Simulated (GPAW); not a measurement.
Set up this calculation in GPAW 26.7.0, as an ASE script.

```yaml
Task: single point
Functional: PBEsol
Potentials_or_basis: PAW data sets generated in the run's folder for this functional
Cutoff: 800 eV
Basis: pw
k_mesh: 6 × 6 × 3
Occupations: gaussian, width 0.1 eV
Spin: no spin polarisation
Maxiter: 150
```

The structure of CsClO2 lies in CsClO2.xyz:

```xyz
8
Lattice="3.3841850000 -3.4221460000 0.0000000000 3.3841850000 3.4221460000 0.0000000000 0.0000000000 0.0000000000 8.5735950000" Properties=species:S:1:pos:R:3 pbc="T T T"
Cs     3.3841850000      0.0000000000      0.0000000000
Cs     3.3841850000      0.0000000000      4.2867975000
Cl     3.3841850000      3.2566783966      6.4301962500
Cl     3.3841850000     -3.2566783966      2.1433987500
O      1.2986911463     -1.0737633283      6.4301962500
O      5.4696788537     -1.0737633283      6.4301962500
O      1.2986911463      1.0737633283      2.1433987500
O      5.4696788537      1.0737633283      2.1433987500
```

The cell comes from a database or a generator and needn't be the stable form of this composition.

These files were run (other wordings do the same):

run.py

```python
from ase.dft.bandgap import bandgap
from ase.io import read, write
from ase.units import GPa
from gpaw import GPAW, PW, setup_paths

setup_paths.insert(0, '.')

atoms = read('CsClO2.xyz')

calc = GPAW(mode=PW(800),
            xc='PBEsol',
            kpts={'size': (6, 6, 3), 'gamma': True},
            occupations={'name': 'methfessel-paxton', 'order': 0, 'width': 0.1},
            nbands=47,
            convergence={'density': 1e-05, 'energy': 1e-05},
            maxiter=150,
            txt='gpaw.txt')
atoms.calc = calc
energy = atoms.get_potential_energy()
forces = atoms.get_forces()
stress = atoms.get_stress()
calc.write('gs.gpw')
write('result.traj', atoms)
print(f'Energy: {energy:.6f} eV')
print('Forces (eV/A):')
print(forces.round(4))
print('Stress (GPa):', (stress / GPa).round(3))
print('Fermi level:', round(calc.get_fermi_level(), 4), 'eV')
print(f'Gap: {bandgap(calc)[0]:.4f} eV, direct: {bandgap(calc, direct=True)[0]:.4f} eV')
```

Potentials or basis: PAW data sets generated in the run's folder for this functional, pw.

Launch:

```sh
$ gpaw-setup -f PBEsol Cl Cs O
$ OMP_NUM_THREADS=1 python run.py
```

It gave:

The pressure is -1.3 GPa. The largest force is 0.152 eV/Å. The band gap on the k mesh is 2.28 eV, indirect (least direct gap 2.56 eV).

Caveat: spin-orbit coupling is left out, which moves the levels of the heavy elements; an odd mesh through Γ misses points on the zone boundary, where band edges often lie.

Run time: 4.6 min on 1 thread of Arm Neoverse V1 (shared host), peak memory 0.62 GiB.
